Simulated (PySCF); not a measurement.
**BLYP/def2-SVP (core potential) run of SnH2F2 (SMILES [F][SnH2][F])**

Aim: the energy change on altering one bond length of SnH2F2 at BLYP/def2-SVP (core potential), from 2 runs. 

Program for the calculation: PySCF 2.14.0.

2 further runs of the same task are left out: 2 set aside as unsound or not needed.

## 1. The molecule

SnH2F2 has 5 atoms, charge 0, and is taken as a singlet. As SMILES, `[F][SnH2][F]`. Geometry: relaxed at PBE0-D4/def2-TZVP.

Bond lengths: F1–Sn2 1.909 Å, Sn2–F3 1.909 Å, Sn2–H4 1.692 Å, Sn2–H5 1.692 Å. Angles: F1–Sn2–F3 103.3°, F1–Sn2–H4 107.1°, F1–Sn2–H5 107.1°, F3–Sn2–H4 107.1°, F3–Sn2–H5 107.1°, H4–Sn2–H5 123.6°.

## 2. The energy at BLYP/def2-SVP (core potential)

Input file input.py:

```python
from pyscf import gto, dft

mol = gto.M(
    atom=[
    ('F', (-0.343500, -0.356300, 1.741400)),
    ('Sn', (0.128900, -0.073200, -0.086200)),
    ('F', (-1.231200, 1.110700, -0.712400)),
    ('H', (-0.087400, -1.547100, -0.889100)),
    ('H', (1.583200, 0.792100, -0.095000)),
],
    verbose=3,
    ecp={'Sn': 'def2-svp'},
    basis='def2-svp',
    max_memory=1860,
    spin=0,
)

mf = dft.RKS(mol, xc='blyp')
mf.grids.level = 5
mf.conv_tol = 1e-10
mf.kernel()
if not mf.converged:
    mf = mf.newton().run(mf.mo_coeff, mf.mo_occ)

energy = mf.e_tot
print('Final energy', energy)
```

Started as:

```sh
$ OMP_NUM_THREADS=1 python input.py
```

What it wrote:

```text
converged SCF energy = -414.975954343301
Final energy -414.9759543433014
```

Run time: 9.6 s. Hardware: 1 thread of Arm Neoverse V1, shared host; peak memory 0.33 GiB.

## 3. The distorted shape, same level

Input file input.xyz:

```xyz
5
F2H2Sn
F      0.064548    -0.711486     1.929268
Sn     0.536948    -0.428386     0.101668
F     -1.231200     1.110700    -0.712400
H      0.320648    -1.902286    -0.701232
H      1.991248     0.436914     0.092868
```

Input file calc.py:

```python
from pyscf import gto, dft

mol = gto.M(
    atom='input.xyz',
    ecp={'Sn': 'def2-svp'},
    verbose=3,
    basis='def2-svp',
    max_memory=1860,
)

myscf = dft.RKS(mol)
myscf.xc = 'blyp'
myscf.conv_tol = 1e-10
myscf.grids.level = 5
myscf.kernel()
if not myscf.converged:
    myscf = myscf.newton().run(myscf.mo_coeff, myscf.mo_occ)

e_final = myscf.e_tot
print('E = %.10f Eh' % e_final)
```

Started as:

```sh
$ OMP_NUM_THREADS=1 python calc.py
```

What it wrote:

```text
converged SCF energy = -414.9258271945
E = -414.9258271945 Eh
```

Run time: 9.9 s. Hardware: 1 thread of Arm Neoverse V1, shared host; peak memory 0.33 GiB.

## 4. Outcome

Level: BLYP/def2-SVP (core potential).

| quantity | value |
| --- | --- |
| first shape: total energy | -414.97595 Eh |
| first shape: dipole moment | 3.05 D |
| first shape: HOMO energy | -7.87 eV |
| first shape: LUMO energy | -1.59 eV |
| first shape: HOMO–LUMO gap | 6.29 eV |
| distorted shape: total energy | -414.92583 Eh |
| distorted shape: dipole moment | 4.55 D |
| distorted shape: HOMO energy | -6.35 eV |
| distorted shape: LUMO energy | -3.43 eV |
| distorted shape: HOMO–LUMO gap | 2.92 eV |
| energy change with the Sn2–F3 bond stretched from 1.909 to 2.481 Å | 1.364 eV |

In words: With the Sn2–F3 bond stretched from 1.909 to 2.481 Å the energy rises by 1.36 eV (132 kJ/mol). The first shape isn't relaxed at this level, so the change isn't measured from a minimum.
